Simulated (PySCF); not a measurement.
# C2H6O3Si: core binding energies at several levels of theory, part 3 of 4

PySCF 2.14.0. Atoms count from 0. The steps go on from the part before.

### Step 7. Core holes by ΔSCF: HF, X2C

Job settings and geometry (Å):

```
{"job": {"kind": "xps", "xc": "HF"}, "charge": 0, "multiplicity": 1}
O     -1.129687     1.518808    -0.335558
C     -1.769704     0.508829    -0.201187
C     -1.132324    -0.803060     0.149614
O      0.216090    -0.719290     0.391150
Si     1.347307     0.481363     0.058706
O      2.801940    -0.232221     0.419737
H     -2.879086     0.496423    -0.341334
H     -1.369555    -1.502823    -0.681805
H     -1.669890    -1.209095     1.030858
H      1.304571     0.834416    -1.389881
H      1.289205     1.637694     0.980611
H      3.030704    -1.015251    -0.088621
```

Method: delta-SCF UKS HF, pcX-2 on the ionised atom, pcseg-1 elsewhere, spin-free X2C.

The log of the run:

```text
ground state, core basis on atom 0 (O), 149 functions
  cycle   1  E = -593.28207748  |g| = 9.52e-01
  cycle   2  E = -593.39605696  |g| = 7.15e-01
  cycle   3  E = -593.48630819  |g| = 8.46e-02
  cycle   4  E = -593.48857244  |g| = 3.75e-02
  cycle   5  E = -593.48896811  |g| = 1.03e-02
  cycle   6  E = -593.48903630  |g| = 5.32e-03
  cycle   7  E = -593.48905438  |g| = 1.83e-03
  cycle   8  E = -593.48905648  |g| = 4.98e-04
  E(ground) = -593.48905648 Eh
hole in O 1s of atom 0
  cycle   1  E = -572.88784993  |g| = 2.20e+00
  cycle   2  E = -573.39609350  |g| = 1.21e+00
  cycle   3  E = -573.70794406  |g| = 1.15e-01
  cycle   4  E = -573.71280792  |g| = 2.97e-02
  cycle   5  E = -573.71344610  |g| = 1.44e-02
  cycle   6  E = -573.71372200  |g| = 5.01e-03
  cycle   7  E = -573.71375524  |g| = 2.70e-03
  cycle   8  E = -573.71376388  |g| = 1.31e-03
  cycle   9  E = -573.71376709  |g| = 3.50e-04
  E(ion) = -573.71376709 Eh   <S^2> = 0.7727   hole on atom = 1.000   binding energy = 538.113 eV
ground state, core basis on atom 1 (C), 149 functions
  cycle   1  E = -593.46724778  |g| = 4.70e-02
  cycle   2  E = -593.46745727  |g| = 3.07e-02
  cycle   3  E = -593.46761977  |g| = 4.56e-03
  cycle   4  E = -593.46762462  |g| = 5.03e-04
  cycle   5  E = -593.46762477  |g| = 1.86e-04
  E(ground) = -593.46762477 Eh
hole in C 1s of atom 1
  cycle   1  E = -582.10513626  |g| = 1.48e+00
  cycle   2  E = -582.37075364  |g| = 9.08e-01
  cycle   3  E = -582.61464658  |g| = 2.35e-01
  cycle   4  E = -582.63481646  |g| = 7.35e-02
  cycle   5  E = -582.63789787  |g| = 3.04e-02
  cycle   6  E = -582.64032815  |g| = 2.92e-02
  cycle   7  E = -582.64146338  |g| = 2.96e-02
  cycle   8  E = -582.63773463  |g| = 2.61e-02
  cycle   9  E = -582.63098921  |g| = 1.53e-02
  cycle  10  E = -582.63050136  |g| = 9.16e-03
[... 30 cycles left out ...]
  cycle  41  E = -582.62937583  |g| = 6.37e-03
  cycle  42  E = -582.63005934  |g| = 4.90e-03
  cycle  43  E = -582.63007426  |g| = 4.90e-03
  cycle  44  E = -582.63004738  |g| = 4.90e-03
  cycle  45  E = -582.63005709  |g| = 4.90e-03
  cycle  46  E = -582.63006569  |g| = 4.90e-03
  cycle  47  E = -582.63006301  |g| = 4.89e-03
  cycle  48  E = -582.62993546  |g| = 4.95e-03
  cycle  49  E = -582.63008535  |g| = 4.87e-03
  cycle  50  E = -582.63094536  |g| = 6.90e-03
hole again with damping 0.5
  cycle   1  E = -582.10513626  |g| = 1.48e+00
  cycle   2  E = -582.37075364  |g| = 9.08e-01
  cycle   3  E = -582.62971254  |g| = 1.10e-01
  cycle   4  E = -582.63457544  |g| = 5.29e-02
  cycle   5  E = -582.63617120  |g| = 3.81e-02
  cycle   6  E = -582.63836880  |g| = 2.97e-02
  cycle   7  E = -582.64061671  |g| = 2.93e-02
  cycle   8  E = -582.64204727  |g| = 3.00e-02
  cycle   9  E = -582.63453652  |g| = 2.16e-02
  cycle  10  E = -582.63099522  |g| = 1.30e-02
[... 60 cycles left out ...]
  cycle  71  E = -582.62993921  |g| = 4.98e-03
  cycle  72  E = -582.62987523  |g| = 5.03e-03
  cycle  73  E = -582.62984131  |g| = 5.07e-03
  cycle  74  E = -582.62987732  |g| = 5.02e-03
  cycle  75  E = -582.62986829  |g| = 5.03e-03
  cycle  76  E = -582.62979719  |g| = 5.15e-03
  cycle  77  E = -582.62977461  |g| = 5.20e-03
  cycle  78  E = -582.62804327  |g| = 1.28e-02
  cycle  79  E = -582.62990536  |g| = 4.91e-03
  cycle  80  E = -582.63058415  |g| = 5.65e-03
hole again, all orbitals by overlap
  cycle   1  E = -582.10513626  |g| = 1.48e+00
  cycle   2  E = -582.37075364  |g| = 9.08e-01
  cycle   3  E = -582.62971254  |g| = 1.10e-01
  cycle   4  E = -582.63457544  |g| = 5.29e-02
  cycle   5  E = -582.63617120  |g| = 3.81e-02
  cycle   6  E = -582.63836880  |g| = 2.97e-02
  cycle   7  E = -582.64061671  |g| = 2.93e-02
  cycle   8  E = -582.64204727  |g| = 3.00e-02
  cycle   9  E = -582.63453652  |g| = 2.16e-02
  cycle  10  E = -582.63099522  |g| = 1.30e-02
[... 60 cycles left out ...]
  cycle  71  E = -582.62993921  |g| = 4.98e-03
  cycle  72  E = -582.62987523  |g| = 5.03e-03
  cycle  73  E = -582.62984131  |g| = 5.07e-03
  cycle  74  E = -582.62987732  |g| = 5.02e-03
  cycle  75  E = -582.62986829  |g| = 5.03e-03
  cycle  76  E = -582.62979719  |g| = 5.15e-03
  cycle  77  E = -582.62977461  |g| = 5.20e-03
  cycle  78  E = -582.62804327  |g| = 1.28e-02
  cycle  79  E = -582.62990536  |g| = 4.91e-03
  cycle  80  E = -582.63058415  |g| = 5.65e-03
  E(ion) = -582.63058415 Eh   <S^2> = 0.9782   hole on atom = 1.000   binding energy = 294.891 eV
ground state, core basis on atom 2 (C), 149 functions
  cycle   1  E = -593.46478202  |g| = 2.99e-02
  cycle   2  E = -593.46489549  |g| = 5.63e-03
  cycle   3  E = -593.46490273  |g| = 2.57e-03
  cycle   4  E = -593.46490421  |g| = 6.67e-04
  cycle   5  E = -593.46490433  |g| = 2.54e-04
  E(ground) = -593.46490433 Eh
hole in C 1s of atom 2
  cycle   1  E = -582.14160236  |g| = 1.49e+00
  cycle   2  E = -582.47117996  |g| = 8.07e-01
  cycle   3  E = -582.67643241  |g| = 1.51e-01
  cycle   4  E = -582.68436698  |g| = 5.91e-02
  cycle   5  E = -582.68587255  |g| = 1.90e-02
  cycle   6  E = -582.68638882  |g| = 1.21e-02
  cycle   7  E = -582.68669712  |g| = 6.41e-03
  cycle   8  E = -582.68679033  |g| = 2.25e-03
  cycle   9  E = -582.68680229  |g| = 1.18e-03
  cycle  10  E = -582.68680613  |g| = 9.74e-04
  cycle  11  E = -582.68680968  |g| = 9.11e-04
  cycle  12  E = -582.68681333  |g| = 8.81e-04
  cycle  13  E = -582.68682010  |g| = 8.39e-04
  cycle  14  E = -582.68683239  |g| = 7.57e-04
  cycle  15  E = -582.68686401  |g| = 4.41e-04
  cycle  16  E = -582.68687193  |g| = 1.79e-04
  E(ion) = -582.68687193 Eh   <S^2> = 0.8031   hole on atom = 1.000   binding energy = 293.285 eV
ground state, core basis on atom 3 (O), 149 functions
  cycle   1  E = -593.49645129  |g| = 4.07e-02
  cycle   2  E = -593.49662402  |g| = 1.05e-02
  cycle   3  E = -593.49664076  |g| = 5.74e-03
  cycle   4  E = -593.49664634  |g| = 7.57e-04
  cycle   5  E = -593.49664656  |g| = 3.35e-04
  E(ground) = -593.49664656 Eh
hole in O 1s of atom 3
  cycle   1  E = -572.92102961  |g| = 2.21e+00
  cycle   2  E = -573.44664347  |g| = 1.16e+00
  cycle   3  E = -573.73276932  |g| = 1.06e-01
  cycle   4  E = -573.73588559  |g| = 2.30e-02
  cycle   5  E = -573.73620062  |g| = 1.34e-02
  cycle   6  E = -573.73634419  |g| = 5.34e-03
  cycle   7  E = -573.73637342  |g| = 1.82e-03
  cycle   8  E = -573.73637639  |g| = 6.70e-04
  cycle   9  E = -573.73637677  |g| = 3.13e-04
  E(ion) = -573.73637677 Eh   <S^2> = 0.7677   hole on atom = 1.000   binding energy = 537.704 eV
ground state, core basis on atom 4 (Si), 160 functions
  cycle   1  E = -593.54370410  |g| = 8.78e-02
  cycle   2  E = -593.54425014  |g| = 2.95e-02
  cycle   3  E = -593.54437638  |g| = 1.15e-02
  cycle   4  E = -593.54440107  |g| = 1.07e-03
  cycle   5  E = -593.54440150  |g| = 3.60e-04
  E(ground) = -593.54440150 Eh
hole in Si 1s of atom 4
  cycle   1  E = -524.57213098  |g| = 4.32e+00
  cycle   2  E = -525.50011829  |g| = 9.95e-01
  cycle   3  E = -525.59447104  |g| = 1.20e-01
  cycle   4  E = -525.59836177  |g| = 5.01e-02
  cycle   5  E = -525.59931617  |g| = 7.80e-03
  cycle   6  E = -525.59936463  |g| = 3.45e-03
  cycle   7  E = -525.59937897  |g| = 1.70e-03
  cycle   8  E = -525.59938335  |g| = 9.37e-04
  cycle   9  E = -525.59938496  |g| = 3.80e-04
  E(ion) = -525.59938496 Eh   <S^2> = 0.7538   hole on atom = 1.000   binding energy = 1848.878 eV
hole in Si 2p of atom 4
  cycle   1  E = -589.29210538  |g| = 1.21e+00
  cycle   2  E = -589.56384329  |g| = 4.01e-01
  cycle   3  E = -589.59379268  |g| = 5.46e-02
  cycle   4  E = -589.59486059  |g| = 2.52e-02
  cycle   5  E = -589.59518031  |g| = 7.14e-03
  cycle   6  E = -589.59524740  |g| = 3.83e-03
  cycle   7  E = -589.59527399  |g| = 1.87e-03
  cycle   8  E = -589.59527992  |g| = 8.37e-04
  cycle   9  E = -589.59528119  |g| = 2.90e-04
  E(ion) = -589.59528119 Eh   <S^2> = 0.7593   hole on atom = 1.002   binding energy = 107.461 eV
  2p3/2 = 107.281 eV   2p1/2 = 107.877 eV
ground state, core basis on atom 5 (O), 149 functions
  cycle   1  E = -593.49466116  |g| = 3.58e-02
  cycle   2  E = -593.49477295  |g| = 7.11e-03
  cycle   3  E = -593.49478042  |g| = 4.09e-03
  cycle   4  E = -593.49478324  |g| = 5.14e-04
  cycle   5  E = -593.49478337  |g| = 1.52e-04
  E(ground) = -593.49478337 Eh
hole in O 1s of atom 5
  cycle   1  E = -572.93762892  |g| = 2.20e+00
  cycle   2  E = -573.47294242  |g| = 1.12e+00
  cycle   3  E = -573.73228128  |g| = 9.61e-02
  cycle   4  E = -573.73485640  |g| = 2.01e-02
  cycle   5  E = -573.73519062  |g| = 1.11e-02
  cycle   6  E = -573.73529528  |g| = 4.94e-03
  cycle   7  E = -573.73531935  |g| = 1.34e-03
  cycle   8  E = -573.73532162  |g| = 4.25e-04
  E(ion) = -573.73532162 Eh   <S^2> = 0.7677   hole on atom = 1.000   binding energy = 537.682 eV
```

Wall time 86 s (1 thread of Arm Neoverse V1, shared host); peak memory 0.52 GiB.

Diagnosis: The run did not converge. Numbers from the part that failed are no properties of the molecule.

### Step 8. X-ray photoelectron lines: SCAN, X2C

The job, as its differences from that of step 7:

```diff
@@ -1,2 +1,2 @@
-{"job": {"kind": "xps", "xc": "HF"}, "charge": 0, "multiplicity": 1}
+{"job": {"kind": "xps", "basis": "pcX-1"}, "charge": 0, "multiplicity": 1}
 O     -1.129687     1.518808    -0.335558
```

Level: delta-SCF UKS SCAN, pcX-1 on the ionised atom, pcseg-1 elsewhere, spin-free X2C.

The log of the run:

```text
ground state, core basis on atom 0 (O), 128 functions
  cycle   1  E = -595.33676294  |g| = 1.14e+00
  cycle   2  E = -594.34551014  |g| = 2.49e+00
  cycle   3  E = -595.54883841  |g| = 3.64e-01
  cycle   4  E = -595.57064240  |g| = 1.56e-01
  cycle   5  E = -595.57516541  |g| = 3.28e-02
  cycle   6  E = -595.57536901  |g| = 1.17e-02
  cycle   7  E = -595.57539651  |g| = 3.17e-03
  cycle   8  E = -595.57539828  |g| = 1.68e-03
  cycle   9  E = -595.57540091  |g| = 2.32e-04
  E(ground) = -595.61960571 Eh
hole in O 1s of atom 0
  cycle   1  E = -574.95073490  |g| = 2.21e+00
  cycle   2  E = -572.86482804  |g| = 2.50e+00
  cycle   3  E = -575.01205550  |g| = 1.27e+00
  cycle   4  E = -575.72635344  |g| = 3.33e-01
  cycle   5  E = -575.75001544  |g| = 2.03e-01
  cycle   6  E = -575.75973577  |g| = 1.45e-01
  cycle   7  E = -575.77067350  |g| = 2.29e-02
  cycle   8  E = -575.77090347  |g| = 1.11e-02
  cycle   9  E = -575.77096251  |g| = 2.26e-03
  cycle  10  E = -575.77096577  |g| = 1.13e-03
  cycle  11  E = -575.77096735  |g| = 6.23e-04
  cycle  12  E = -575.77096710  |g| = 3.08e-04
  E(ion) = -575.81735044 Eh   <S^2> = 0.7780   hole on atom = 1.000   binding energy = 538.847 eV
ground state, core basis on atom 1 (C), 128 functions
  cycle   1  E = -595.57172564  |g| = 3.31e-02
  cycle   2  E = -595.57139653  |g| = 5.00e-02
  cycle   3  E = -595.57186796  |g| = 1.78e-02
  cycle   4  E = -595.57192569  |g| = 4.79e-03
  cycle   5  E = -595.57193110  |g| = 9.48e-04
  cycle   6  E = -595.57193190  |g| = 3.08e-04
  E(ground) = -595.61910081 Eh
hole in C 1s of atom 1
  cycle   1  E = -584.21725813  |g| = 1.49e+00
  cycle   2  E = -581.54112731  |g| = 2.46e+00
  cycle   3  E = -584.27899190  |g| = 1.04e+00
  cycle   4  E = -584.64498286  |g| = 5.37e-01
  cycle   5  E = -584.67737858  |g| = 4.45e-01
  cycle   6  E = -584.44261014  |g| = 6.35e-01
  cycle   7  E = -584.76212005  |g| = 8.42e-02
  cycle   8  E = -584.54355573  |g| = 5.22e-01
  cycle   9  E = -584.58328049  |g| = 4.59e-01
  cycle  10  E = -584.58617715  |g| = 4.58e-01
  cycle  11  E = -584.58281824  |g| = 4.65e-01
  cycle  12  E = -584.57813061  |g| = 4.72e-01
  cycle  13  E = -584.56915938  |g| = 4.85e-01
  cycle  14  E = -584.59697455  |g| = 4.52e-01
  cycle  15  E = -584.75036399  |g| = 1.54e-01
  cycle  16  E = -584.76332934  |g| = 7.18e-02
  cycle  17  E = -584.76485485  |g| = 5.52e-02
  cycle  18  E = -584.70898089  |g| = 2.80e-01
  cycle  19  E = -584.76724163  |g| = 2.77e-02
  cycle  20  E = -584.76646022  |g| = 4.63e-02
  cycle  21  E = -584.75717440  |g| = 1.19e-01
  cycle  22  E = -584.76658526  |g| = 4.34e-02
  cycle  23  E = -584.76761347  |g| = 2.29e-02
  cycle  24  E = -584.76788758  |g| = 1.31e-02
  cycle  25  E = -584.76802051  |g| = 3.93e-03
  cycle  26  E = -584.76796456  |g| = 9.45e-03
  cycle  27  E = -584.76801960  |g| = 5.01e-03
  cycle  28  E = -584.76792092  |g| = 1.21e-02
  cycle  29  E = -584.76803695  |g| = 2.22e-03
  cycle  30  E = -584.76804079  |g| = 2.80e-04
  E(ion) = -584.81343707 Eh   <S^2> = 0.9524   hole on atom = 1.000   binding energy = 294.037 eV
ground state, core basis on atom 2 (C), 128 functions
  cycle   1  E = -595.57222625  |g| = 4.94e-02
  cycle   2  E = -595.57135124  |g| = 8.06e-02
  cycle   3  E = -595.57262635  |g| = 2.32e-02
  cycle   4  E = -595.57272916  |g| = 4.85e-03
  cycle   5  E = -595.57273341  |g| = 1.01e-03
  cycle   6  E = -595.57273357  |g| = 3.43e-04
  E(ground) = -595.61922792 Eh
hole in C 1s of atom 2
  cycle   1  E = -584.24741088  |g| = 1.50e+00
  cycle   2  E = -581.01231718  |g| = 2.85e+00
  cycle   3  E = -584.39243514  |g| = 9.96e-01
  cycle   4  E = -584.72560739  |g| = 4.42e-01
  cycle   5  E = -584.77538829  |g| = 2.51e-01
  cycle   6  E = -584.79467472  |g| = 1.17e-01
  cycle   7  E = -584.79988041  |g| = 2.06e-02
  cycle   8  E = -584.80003256  |g| = 9.33e-03
  cycle   9  E = -584.80007183  |g| = 3.06e-03
  cycle  10  E = -584.80007855  |g| = 1.06e-03
  cycle  11  E = -584.80007874  |g| = 4.59e-04
  E(ion) = -584.84499582 Eh   <S^2> = 0.7708   hole on atom = 1.000   binding energy = 293.182 eV
ground state, core basis on atom 3 (O), 128 functions
  cycle   1  E = -595.57566906  |g| = 3.82e-02
  cycle   2  E = -595.57543005  |g| = 4.53e-02
  cycle   3  E = -595.57591007  |g| = 1.30e-02
  cycle   4  E = -595.57592485  |g| = 9.67e-03
  cycle   5  E = -595.57594318  |g| = 1.56e-03
  cycle   6  E = -595.57594467  |g| = 2.33e-04
  E(ground) = -595.61979907 Eh
hole in O 1s of atom 3
  cycle   1  E = -574.97368394  |g| = 2.22e+00
  cycle   2  E = -574.35594095  |g| = 2.25e+00
  cycle   3  E = -575.69437685  |g| = 5.09e-01
  cycle   4  E = -575.72665691  |g| = 3.87e-01
  cycle   5  E = -575.78082226  |g| = 1.15e-01
  cycle   6  E = -575.78452895  |g| = 6.23e-02
  cycle   7  E = -575.78603033  |g| = 1.20e-02
  cycle   8  E = -575.78608699  |g| = 4.15e-03
  cycle   9  E = -575.78609637  |g| = 7.94e-04
  cycle  10  E = -575.78609669  |g| = 3.02e-04
  E(ion) = -575.83096032 Eh   <S^2> = 0.7610   hole on atom = 1.000   binding energy = 538.482 eV
ground state, core basis on atom 4 (Si), 140 functions
  cycle   1  E = -595.67298784  |g| = 1.85e-01
  cycle   2  E = -595.67294383  |g| = 4.98e-02
  cycle   3  E = -595.67266453  |g| = 5.55e-02
  cycle   4  E = -595.67318583  |g| = 1.57e-02
  cycle   5  E = -595.67322209  |g| = 6.42e-03
  cycle   6  E = -595.67322933  |g| = 5.75e-04
  cycle   7  E = -595.67322773  |g| = 1.37e-04
  E(ground) = -595.67853299 Eh
hole in Si 1s of atom 4
  cycle   1  E = -526.71812527  |g| = 4.35e+00
  cycle   2  E = -526.70000432  |g| = 2.17e+00
  cycle   3  E = -527.34717301  |g| = 8.83e-01
  cycle   4  E = -527.70187350  |g| = 3.79e-01
  cycle   5  E = -527.73779049  |g| = 2.09e-01
  cycle   6  E = -527.75446866  |g| = 7.31e-02
  cycle   7  E = -527.75632888  |g| = 3.08e-02
  cycle   8  E = -527.75667284  |g| = 8.08e-03
  cycle   9  E = -527.75670008  |g| = 3.32e-03
  cycle  10  E = -527.75670484  |g| = 1.46e-03
  cycle  11  E = -527.75670560  |g| = 1.72e-04
  E(ion) = -527.76984252 Eh   <S^2> = 0.7521   hole on atom = 1.000   binding energy = 1847.890 eV
hole in Si 2p of atom 4
  cycle   1  E = -591.38241070  |g| = 1.23e+00
  cycle   2  E = -591.22365723  |g| = 1.12e+00
  cycle   3  E = -591.63083618  |g| = 3.59e-01
  cycle   4  E = -591.68459733  |g| = 1.43e-01
  cycle   5  E = -591.69050608  |g| = 6.56e-02
  cycle   6  E = -591.69191585  |g| = 3.60e-02
  cycle   7  E = -591.69243265  |g| = 8.03e-03
  cycle   8  E = -591.69245691  |g| = 2.56e-03
  cycle   9  E = -591.69245964  |g| = 3.61e-04
  E(ion) = -591.70848103 Eh   <S^2> = 0.7518   hole on atom = 1.003   binding energy = 108.031 eV
  2p3/2 = 107.874 eV   2p1/2 = 108.500 eV
ground state, core basis on atom 5 (O), 128 functions
  cycle   1  E = -595.57381378  |g| = 3.60e-02
  cycle   2  E = -595.57384106  |g| = 2.86e-02
  cycle   3  E = -595.57401305  |g| = 1.30e-02
  cycle   4  E = -595.57404089  |g| = 5.04e-03
  cycle   5  E = -595.57404632  |g| = 1.99e-03
  cycle   6  E = -595.57404607  |g| = 4.26e-04
  E(ground) = -595.61816710 Eh
hole in O 1s of atom 5
  cycle   1  E = -574.99232117  |g| = 2.21e+00
  cycle   2  E = -572.77108804  |g| = 2.54e+00
  cycle   3  E = -575.08380321  |g| = 1.17e+00
  cycle   4  E = -575.64690743  |g| = 5.79e-01
  cycle   5  E = -575.74088266  |g| = 3.33e-01
  cycle   6  E = -575.78296648  |g| = 8.72e-02
  cycle   7  E = -575.78676717  |g| = 2.37e-02
  cycle   8  E = -575.78692275  |g| = 1.28e-02
  cycle   9  E = -575.78698551  |g| = 2.84e-03
  cycle  10  E = -575.78699023  |g| = 1.05e-03
  cycle  11  E = -575.78698853  |g| = 2.03e-04
  E(ion) = -575.83241146 Eh   <S^2> = 0.7610   hole on atom = 1.000   binding energy = 538.398 eV
```

Wall time 43 s (1 thread of Arm Neoverse V1, shared host); peak memory 0.52 GiB.

The holes in one table. −ε is the ground-state orbital energy:

```csv
hole,stands for,environment,ΔSCF (eV; 2p as the shell's mean),−ε (eV),⟨S²⟩
O1s on O0,O0,aldehyde oxygen,538.85,517.2,0.778
C1s on C1,C1,aldehyde carbonyl carbon,294.04 (doubtful),276.6,0.952
C1s on C2,C2,"sp3 CH2 bonded to O, α to a carbonyl",293.18,275.8,0.771
O1s on O3,O3,"oxygen bonded to C, Si",538.48,516.6,0.761
Si1s on Si4,Si4,"silicon bonded to 2 O, 2 H",1847.89,1794.2,0.752
Si2p on Si4,Si4,"silicon bonded to 2 O, 2 H",108.08,96.9,0.752
O1s on O5,O5,"oxygen bonded to Si, H",538.40,516.0,0.761
```

Doubtful: the ion did not converge, its hole moved, or its ⟨S²⟩ is well above 0.75.

With the spin-orbit splitting: Si4 2p3/2 107.87, 2p1/2 108.50 eV. The table gives each 2p level as the mean over the whole 2p shell (two parts 2p3/2, one part 2p1/2), which differs a little from the single hole in the log.

[end of part 3 of 4]
